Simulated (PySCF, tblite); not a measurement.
# C3H8GeO3Si: geometry, infrared bands and NMR shifts

What infrared bands and NMR shifts should C3H8GeO3Si (`O=C(O)[C@@H]1[SiH2][C@@H]1[O][GeH3]`) show?

Programs: tblite 0.8.0 and PySCF 2.14.0, with density-fitted response routines of our own. Each step states its level of theory. These are calculated values for one molecule in the gas phase, unless marked as measured. Atoms are numbered from 0 throughout.

**1. The starting structure**

16 atoms, charge 0, multiplicity 1; geometry from: force field or distance geometry start.

Bonds of the start (Å): O0–C1 1.25, C1–O2 1.38, C1–C3 1.50, C3–Si4 1.90, Si4–C5 1.90, C5–O6 1.41, O6–Ge7 1.80, C5–C3 1.49, O2–H8 1.02, C3–H9 1.12, Si4–H10 1.47, Si4–H11 1.46, C5–H12 1.12, Ge7–H13 1.55, Ge7–H14 1.55, Ge7–H15 1.55.

**2. Optimising the geometry with GFN2-xTB**

The job: settings as JSON, then the geometry in Å.

```
{"job": {"kind": "relax", "xc": "GFN2-xTB", "basis": "xTB"}, "charge": 0, "multiplicity": 1}
O     -2.269700     1.955700    -0.455800
C     -1.917100     0.761800    -0.570900
O     -2.065500     0.083900    -1.766500
C     -1.373300     0.031200     0.622200
Si    -0.049800     0.976700     1.604100
C     -0.013000    -0.569000     0.496900
O      0.586900    -0.347400    -0.758500
Ge     2.306600    -0.869700    -0.614200
H     -2.453300     0.558000    -2.577700
H     -2.093600    -0.552800     1.257500
H      0.656200     2.060500     0.897100
H      0.212700     0.561600     2.983900
H      0.076900    -1.577400     0.968500
H      2.364300    -2.390100    -0.297000
H      3.021700    -0.602000    -1.960800
H      3.002400    -0.072100     0.518800
```

Run with:

```
$ OMP_NUM_THREADS=1 python probes_run.py task.json out
```

The driver reads the jobs from task.json and runs them one after another.

Log:

```text
step      E/eV     max force
  0    -715.55755    3.037
  1    -715.73983    3.239
  2    -715.88807    0.879
  3    -715.99396    1.143
  4    -716.07069    1.078
  5    -716.10388    0.540
  6    -716.13395    0.396
  7    -716.15464    0.504
  8    -716.16963    0.329
  9    -716.17781    0.203
 10    -716.18577    0.211
 11    -716.19347    0.300
 12    -716.20058    0.267
 13    -716.20736    0.226
 14    -716.21407    0.233
 15    -716.22003    0.212
 16    -716.22524    0.172
 17    -716.22954    0.165
 18    -716.23308    0.153
 19    -716.23690    0.170
 20    -716.24100    0.198
 21    -716.24521    0.177
 22    -716.25009    0.187
 23    -716.25621    0.267
 24    -716.26338    0.262
 25    -716.27054    0.237
 26    -716.27649    0.194
 27    -716.28099    0.182
 28    -716.28504    0.190
 29    -716.28939    0.177
 30    -716.29364    0.172
 31    -716.29750    0.165
 32    -716.30084    0.157
 33    -716.30378    0.154
 34    -716.30682    0.156
 35    -716.31029    0.166
 36    -716.31400    0.180
 37    -716.31740    0.201
 38    -716.32017    0.207
 39    -716.32254    0.124
 40    -716.32510    0.226
 41    -716.32924    0.310
 42    -716.33687    0.311
 43    -716.34921    0.782
 44    -716.35695    0.397
 45    -716.36511    0.194
 46    -716.37101    0.579
 47    -716.37495    0.269
 48    -716.38019    0.201
 49    -716.38525    0.245
 50    -716.38686    0.139
 51    -716.38926    0.145
 52    -716.39200    0.126
 53    -716.39423    0.149
 54    -716.39734    0.187
 55    -716.40071    0.180
 56    -716.40430    0.156
 57    -716.40667    0.168
 58    -716.40822    0.103
 59    -716.40946    0.101
 60    -716.41224    0.128
 61    -716.41547    0.178
 62    -716.41957    0.204
 63    -716.42280    0.402
 64    -716.42598    0.212
 65    -716.42920    0.179
 66    -716.43243    0.144
 67    -716.43688    0.153
 68    -716.44198    0.193
 69    -716.44696    0.207
 70    -716.45145    0.168
 71    -716.45499    0.143
 72    -716.45725    0.116
 73    -716.45884    0.145
 74    -716.46108    0.127
 75    -716.46501    0.148
 76    -716.46823    0.140
 77    -716.47248    0.206
 78    -716.47588    0.208
 79    -716.47940    0.193
 80    -716.48204    0.156
 81    -716.48421    0.140
 82    -716.48593    0.154
 83    -716.48766    0.177
 84    -716.48990    0.177
 85    -716.49353    0.156
 86    -716.49561    0.109
 87    -716.49689    0.067
 88    -716.49750    0.099
 89    -716.49829    0.095
 90    -716.49975    0.107
 91    -716.50204    0.119
 92    -716.50445    0.105
 93    -716.50639    0.088
 94    -716.50727    0.083
 95    -716.50769    0.051
 96    -716.50796    0.045
 97    -716.50864    0.047
 98    -716.50956    0.060
 99    -716.51071    0.074
100    -716.51142    0.057
101    -716.51170    0.032
102    -716.51188    0.033
103    -716.51210    0.037
104    -716.51241    0.038
105    -716.51278    0.041
106    -716.51324    0.045
107    -716.51376    0.045
108    -716.51427    0.041
109    -716.51466    0.075
110    -716.51494    0.046
111    -716.51529    0.093
112    -716.51583    0.076
113    -716.51724    0.057
114    -716.51816    0.085
115    -716.51923    0.116
116    -716.52018    0.105
117    -716.52094    0.078
118    -716.52144    0.067
119    -716.52182    0.057
120    -716.52227    0.053
121    -716.52299    0.047
122    -716.52398    0.063
123    -716.52500    0.071
124    -716.52574    0.064
125    -716.52624    0.069
126    -716.52674    0.069
127    -716.52757    0.070
128    -716.53031    0.128
129    -716.53452    0.201
130    -716.54228    0.318
131    -716.55457    0.360
132    -716.56217    0.485
133    -716.59640    0.884
134    -716.62993    0.679
135    -716.67306    0.522
136    -716.69107    1.877
137    -716.72997    0.608
138    -716.73738    0.479
139    -716.76011    0.330
140    -716.77137    0.593
141    -716.78527    0.511
142    -716.79668    0.267
143    -716.80769    0.252
144    -716.81718    0.314
145    -716.82583    0.250
146    -716.83273    0.216
147    -716.83735    0.282
148    -716.84247    0.313
149    -716.84847    0.302
150    -716.86072    0.209
151    -716.87237    0.223
152    -716.89013    0.280
153    -716.90656    0.263
154    -716.91683    0.323
155    -716.92503    0.143
156    -716.92782    0.121
157    -716.92921    0.066
158    -716.93000    0.071
159    -716.93107    0.074
160    -716.93172    0.062
161    -716.93228    0.049
162    -716.93278    0.054
163    -716.93335    0.059
164    -716.93397    0.057
165    -716.93468    0.062
166    -716.93550    0.078
167    -716.93651    0.090
168    -716.93771    0.094
169    -716.93903    0.109
170    -716.94025    0.088
171    -716.94136    0.095
172    -716.94251    0.105
173    -716.94388    0.096
174    -716.94513    0.087
175    -716.94587    0.077
176    -716.94621    0.059
177    -716.94644    0.035
178    -716.94663    0.028
179    -716.94678    0.026
180    -716.94687    0.023
181    -716.94693    0.017
182    -716.94698    0.015
183    -716.94702    0.012
184    -716.94705    0.012
185    -716.94707    0.008
```

Step by step: (not every step is listed)

```tsv
step	energy from step 0 (eV)	largest force (eV/Å)
0	0.0000	3.0372
1	-0.1823	3.2392
2	-0.3305	0.8791
3	-0.4364	1.1425
4	-0.5131	1.0775
5	-0.5463	0.5398
6	-0.5764	0.3958
7	-0.5971	0.5042
8	-0.6121	0.3295
25	-0.7130	0.2365
42	-0.7793	0.3105
59	-0.8519	0.1013
76	-0.9107	0.1404
93	-0.9488	0.0878
110	-0.9574	0.0457
127	-0.9700	0.0702
144	-1.2596	0.3136
161	-1.3747	0.0493
178	-1.3891	0.0284
180	-1.3893	0.0232
181	-1.3894	0.0168
182	-1.3894	0.0149
183	-1.3895	0.0116
184	-1.3895	0.0118
185	-1.3895	0.0085
```

Close pairs (by a distance rule), those that changed most:

```tsv
bond	before (Å)	after (Å)	change (Å)
C1–C3	1.501	1.438	-0.063
C3–C5	1.492	1.549	+0.057
Ge7–H15	1.550	1.497	-0.053
Ge7–H14	1.548	1.496	-0.052
O2–H8	1.016	0.970	-0.046
Ge7–H13	1.554	1.510	-0.044
C3–H9	1.124	1.082	-0.042
C5–O6	1.409	1.368	-0.041
```

The final coordinates are the input of the step that follows.

**3. Harmonic vibrations with GFN2-xTB**

The job: settings as JSON, then the geometry in Å.

```
{"job": {"kind": "ir", "xc": "GFN2-xTB", "basis": "xTB"}, "charge": 0, "multiplicity": 1}
O     -0.126840     0.880132    -1.275219
C     -1.157038     0.461095    -0.771861
O     -2.334653     0.611009    -1.405011
C     -1.255700    -0.164722     0.519118
Si    -0.230054     0.743671     1.876612
C     -0.013905    -0.931966     1.037691
O      0.999217    -1.325867     0.207619
Ge     2.046452    -0.479707    -0.940514
H     -2.192259     1.055499    -2.255312
H     -2.222310    -0.605075     0.723269
H      0.485353     1.916656     1.420953
H     -0.864704     0.731672     3.181869
H     -0.324200    -1.795502     1.630586
H      3.242226    -1.387362    -0.777181
H      1.555164    -0.603450    -2.348117
H      2.385651     0.902862    -0.476865
```

Log:

```text
mode    cm-1     km/mol
  1      64.9      1.10
  2      79.1      3.35
  3     125.4      3.66
  4     150.2     17.69
  5     185.5      1.74
  6     267.6      7.50
  7     299.9      1.04
  8     341.3      2.50
  9     413.0     42.72
 10     439.6     33.04
 11     467.0     58.98
 12     482.8    124.51
 13     515.3     72.55
 14     568.8     67.17
 15     576.4    145.93
 16     609.1     18.51
 17     627.8    106.17
 18     673.3     45.93
 19     694.0     31.26
 20     700.9    103.78
 21     744.0     76.66
 22     757.5    192.50
 23     805.5    222.52
 24     871.8    109.92
 25     886.2    142.75
 26     918.8     29.87
 27     993.9    149.38
 28    1060.4      1.83
 29    1109.2    403.18
 30    1181.0     41.42
 31    1194.8    101.69
 32    1294.6     42.47
 33    1334.3    367.05
 34    1686.4    522.62
 35    1915.1    129.39
 36    1975.2    452.71
 37    2023.8    470.71
 38    2368.8    185.89
 39    2407.8    280.36
 40    2910.8     39.26
 41    3050.5     11.75
 42    3451.3     37.71
```

The strongest bands and the atoms that carry them (share of the mass-weighted mode):

```tsv
cm⁻¹	km/mol	atoms
758	192.5	H15 33 %, H14 32 %, H13 22 %
806	222.5	H15 54 %, H13 22 %, H14 17 %
1109	403.2	O2 35 %, H8 24 %, C1 21 %
1334	367.1	C1 39 %, C3 32 %, H9 12 %
1686	522.6	C1 64 %, O0 31 %
1975	452.7	H15 33 %, H13 33 %, H14 33 %
2024	470.7	H14 54 %, H15 44 %
2408	280.4	H10 91 %
```

**4. Nuclear shieldings: PBE0/pcSseg-1**

Settings changed since step 3:

```diff
@@ -1,2 +1,2 @@
-{"job": {"kind": "ir", "xc": "GFN2-xTB", "basis": "xTB"}, "charge": 0, "multiplicity": 1}
+{"job": {"kind": "nmr", "xc": "PBE0", "basis": "pcSseg-1"}, "charge": 0, "multiplicity": 1}
 O     -0.126840     0.880132    -1.275219
```

With the program's defaults for keys left out, this is: GIAO PBE0/pcSseg-1 NMR shielding, non-relativistic, gas phase.

Log:

```text
coarse grid: 64688 points
cycle   1  E = -2709.9807980468  dE =  7.451e-01  |g| = 1.384e+00  |ddm| = 3.858e+00
cycle   2  E = -2709.4610320524  dE =  5.198e-01  |g| = 2.130e+00  |ddm| = 2.552e+00
cycle   3  E = -2710.2103394906  dE = -7.493e-01  |g| = 4.107e-01  |ddm| = 2.000e+00
cycle   4  E = -2710.2383586051  dE = -2.802e-02  |g| = 1.166e-01  |ddm| = 3.593e-01
cycle   5  E = -2710.2401701038  dE = -1.811e-03  |g| = 4.960e-02  |ddm| = 9.310e-02
cycle   6  E = -2710.2405780597  dE = -4.080e-04  |g| = 1.078e-02  |ddm| = 4.128e-02
cycle   7  E = -2710.2405966311  dE = -1.857e-05  |g| = 3.976e-03  |ddm| = 9.748e-03
cycle   8  E = -2710.2405989694  dE = -2.338e-06  |g| = 6.665e-04  |ddm| = 2.916e-03
final grid: 135192 points
cycle   9  E = -2710.2406286008  dE =  6.427e-08  |g| = 1.097e-03  |ddm| = 2.111e-03
cycle  10  E = -2710.2406280783  dE =  5.225e-07  |g| = 1.985e-03  |ddm| = 2.318e-03
cycle  11  E = -2710.2406288266  dE = -7.483e-07  |g| = 1.890e-04  |ddm| = 1.514e-03
cycle  12  E = -2710.2406288328  dE = -6.176e-09  |g| = 2.942e-05  |ddm| = 1.297e-04
cycle  13  E = -2710.2406288330  dE = -1.678e-10  |g| = 9.002e-06  |ddm| = 3.254e-05
converged SCF energy = -2710.2406288330

GIAO shielding tensors (ppm)
atom      isotropic    diamagn.    paramagn.     s11        s22        s33       span
  0 O      -65.148     407.607    -472.755   -266.470   -182.173    253.199    519.669
  1 C        3.258     249.969    -246.711    -91.848     21.154     80.467    172.314
  2 O      116.772     390.215    -273.443    -26.105    128.209    248.212    274.317
  3 C      168.079     259.986     -91.907    137.874    157.176    209.186     71.312
  4 Si     463.162     880.647    -417.485    357.597    420.081    611.809    254.212
  5 C      120.558     243.190    -122.632     75.521    107.574    178.578    103.057
  6 O      347.039     400.768     -53.729    274.048    368.835    398.234    124.186
  7 Ge    1415.136    2754.523   -1339.387   1282.499   1333.588   1629.323    346.824
  8 H       25.592      31.132      -5.540     20.139     22.576     34.060     13.921
  9 H       29.544      32.387      -2.843     23.365     27.666     37.601     14.236
 10 H       28.002      30.244      -2.242     23.133     28.002     32.871      9.739
 11 H       28.712      29.809      -1.097     23.763     25.272     37.101     13.339
 12 H       26.649      29.356      -2.708     20.966     26.398     32.582     11.615
 13 H       27.058      28.299      -1.241     19.487     22.847     38.838     19.351
 14 H       26.513      29.352      -2.839     18.975     23.766     36.797     17.823
 15 H       26.613      29.415      -2.803     20.195     24.022     35.620     15.424
```

Run time: 94 s. Hardware: 1 thread of Arm Neoverse N1, shared host; peak memory 1 GiB.

The references, computed at this level on geometries of the same kind, shield at (ppm): ¹H TMS 31.72, ¹³C TMS 186.9, ²⁹Si TMS 349.2, ¹⁷O H2O 336.1, ⁷³Ge GeMe4 1331. Their shielding less the atom's gives the shift. The references are single molecules in the gas phase, so shifts against H2O, NH3, PH3, H3PO4 or CFCl3 are not on the usual liquid scales and can be off by tens of ppm. Atoms listed in one row are averaged.

```tsv
atoms	environment	σ (ppm)	δ (ppm)
C1	carboxylic acid carbon	3.3	183.7
C5	three-membered-ring carbon	120.6	66.4
C3	three-membered-ring carbon	168.1	18.8
H8	hydrogen on an acid hydroxyl oxygen	25.59	6.13
H12	hydrogen on a three-membered-ring carbon	26.65	5.07
H13, H14, H15	hydrogen on a germanium bonded to O	26.73	4.99
H10	hydrogen on a silicon bonded to 2 C, in a 3-membered ring	28.00	3.72
H11	hydrogen on a silicon bonded to 2 C, in a 3-membered ring	28.71	3.00
H9	hydrogen on a three-membered-ring carbon	29.54	2.17
O0	carbonyl oxygen	-65.1	401.2
O2	acid hydroxyl oxygen	116.8	219.3
O6	oxygen bonded to C, Ge	347.0	-11.0
Si4	silicon bonded to 2 C, 2 H, in a 3-membered ring	463.2	-114.0
Ge7	germanium bonded to O, 3 H	1415	-84
```

Charges from the same density, by scheme (e):

```tsv
atoms	Mulliken	IAO	Hirshfeld	ESP fit
O0	-0.49	-0.50	-0.24	-0.62
C1	0.57	0.53	0.20	0.87
O2	-0.36	-0.48	-0.17	-0.65
C3	-0.49	-0.44	-0.14	-0.42
Si4	0.50	0.62	0.31	0.08
C5	0.04	-0.11	-0.03	0.09
O6	-0.69	-0.58	-0.24	-0.42
Ge7	0.58	0.75	0.36	0.51
```

Mayer bond orders: O0–C1 1.77, C1–O2 1.15, C1–C3 1.04, C3–Si4 0.78, Si4–C5 0.95, C5–O6 0.99, O6–Ge7 0.72, C5–C3 0.82.

Ring of atoms C3, Si4, C5: NICS(0) -24.3, NICS(1) -6.9, NICS(1)zz -16.6 ppm (means of both faces; NICS(1) differs between them: -9.4 and -4.4).


In rings of three or four atoms NICS is ruled by the nearby σ bonds, so it says little on aromaticity.

Orbitals, density, ELF and potential are computed afterwards from the orbital file.

Frontier orbitals at PBE0/pcSseg-1, with the share of their density that lies nearest to each atom:

```tsv
orbital	energy (eV)	lies on
HOMO	-6.72	O6 32 %; Si4 21 %; C5 20 %
LUMO	-0.75	Si4 24 %; C1 18 %; H10, H11 about 13 % each
```

ELF in a plane through or near 5 of the atoms.

Values, 10 rows by 14 columns:
```
0.00 0.00 0.00 0.00 0.00 0.00 0.00 0.00 0.00 0.00 0.00 0.00 0.00 0.00
0.00 0.00 0.00 0.00 0.00 0.00 0.00 0.00 0.00 0.00 0.00 0.00 0.00 0.00
0.00 0.00 0.00 0.08 0.69 0.16 0.09 0.06 0.00 0.00 0.00 0.00 0.00 0.00
0.00 0.00 0.00 0.24 0.78 0.36 0.83 0.46 0.09 0.03 0.20 0.78 0.03 0.00
0.00 0.00 0.00 0.02 0.22 0.72 0.65 0.43 0.70 0.18 0.82 1.00 0.84 0.00
0.00 0.00 0.00 0.03 0.42 0.47 0.72 0.03 0.20 0.62 0.21 0.47 0.12 0.00
0.00 0.00 0.00 0.01 0.30 0.49 0.21 0.63 0.10 0.99 1.00 0.47 0.00 0.00
0.00 0.00 0.00 0.12 0.79 0.58 0.47 0.10 0.02 0.53 0.90 0.06 0.00 0.00
0.00 0.00 0.00 0.00 0.01 0.33 0.40 0.00 0.00 0.00 0.00 0.00 0.00 0.00
0.00 0.00 0.00 0.00 0.00 0.00 0.00 0.00 0.00 0.00 0.00 0.00 0.00 0.00
```
The map spans 12.2 Å across and 11.4 Å up, centred on the molecule. Atoms in the plane (x, y in Å): C1 (-0.8, -1.2), O2 (-1.6, -2.3), C3 (-1.3, 0.0), Ge7 (2.3, 0.0), H14 (2.5, -1.5).

log10 of the density (e/Å³) in the same plane.

Values, 10 rows by 14 columns:
```
-4.0 -4.0 -4.0 -4.0 -4.0 -4.0 -4.0 -4.0 -4.0 -4.0 -4.0 -4.0 -4.0 -4.0
-4.0 -4.0 -4.0 -3.9 -3.4 -3.3 -3.5 -3.9 -4.0 -4.0 -4.0 -4.0 -4.0 -4.0
-4.0 -4.0 -3.8 -2.6 -1.9 -1.9 -2.0 -2.4 -3.1 -3.9 -3.8 -3.9 -4.0 -4.0
-4.0 -4.0 -3.4 -2.1 -1.1 -0.8 -0.5 -0.9 -1.4 -1.8 -1.8 -1.9 -2.7 -3.9
-4.0 -4.0 -3.7 -2.2 -1.1 -0.3  0.0 -0.3 -0.1 -0.4 -0.2 -0.3 -1.9 -3.3
-4.0 -4.0 -3.9 -2.2 -0.9  0.1  0.1 -1.0 -0.7  1.1  0.3 -1.0 -2.3 -3.5
-4.0 -4.0 -4.0 -2.4 -1.0  0.0  0.5 -0.2 -1.0 -0.3 -0.3 -1.6 -3.0 -4.0
-4.0 -4.0 -4.0 -2.1 -0.4  0.8 -0.4 -1.4 -1.9 -1.8 -1.8 -2.6 -3.9 -4.0
-4.0 -4.0 -4.0 -3.8 -2.4 -1.5 -1.7 -3.4 -4.0 -3.9 -3.9 -4.0 -4.0 -4.0
-4.0 -4.0 -4.0 -4.0 -4.0 -4.0 -4.0 -4.0 -4.0 -4.0 -4.0 -4.0 -4.0 -4.0
```
The map spans 12.2 Å across and 11.4 Å up, centred on the molecule. Atoms in the plane (x, y in Å): C1 (-0.8, -1.2), O2 (-1.6, -2.3), C3 (-1.3, 0.0), Ge7 (2.3, 0.0), H14 (2.5, -1.5).

On the surface of density 0.002 e/bohr³ the electrostatic potential runs from -1.35 V near O6 to 2.17 V near H8.

**5. Summary of results**

| quantity | value |
| --- | --- |
| strongest single infrared mode (GFN2-xTB) | 1686 cm⁻¹, 523 km/mol |
| zero-point energy (GFN2-xTB) | 61.8 kcal/mol |
| ¹³C shifts against TMS (PBE0/pcSseg-1) | 183.7, 66.4, 18.8 ppm |
| ¹H shifts against TMS (PBE0/pcSseg-1, means over atoms taken as alike) | 6.13, 5.07, 4.99, 3.72, 3.00, 2.17 ppm |
| ¹⁷O shifts against H2O (PBE0/pcSseg-1) | 401.2, 219.3, -11.0 ppm |
| ²⁹Si shifts against TMS (PBE0/pcSseg-1) | -114.0 ppm |
| ⁷³Ge shifts against GeMe4 (PBE0/pcSseg-1) | -84 ppm |
| surface potential, least and greatest | -1.35 V and 2.17 V |

Relaxing lowered the energy by 1.390 eV in 185 steps; the close pair that moved most is C1–C3, from 1.501 to 1.438 Å. No mode is imaginary among the 42: a minimum at this level. The strongest single mode, at 1686 cm⁻¹, moves mainly C1. GFN2-xTB is a fitted tight-binding method: band positions and strengths are rough. Its intensities can rank the bands wrongly. The most deshielded carbon is C1 (carboxylic acid carbon), at 183.7 ppm: it is a carbonyl in resonance with an O or N lone pair, the region of acids, esters and amides. At PBE0/pcSseg-1: The largest span, 520 ppm, is at O0, where the paramagnetic term is -473 ppm. By nearest atom (PBE0/pcSseg-1), the HOMO sits on O6 32 %; Si4 21 % and the LUMO on Si4 24 %; C1 18 %. Spin-orbit coupling is left out, which matters for shieldings and couplings at and beside the heavy atoms.
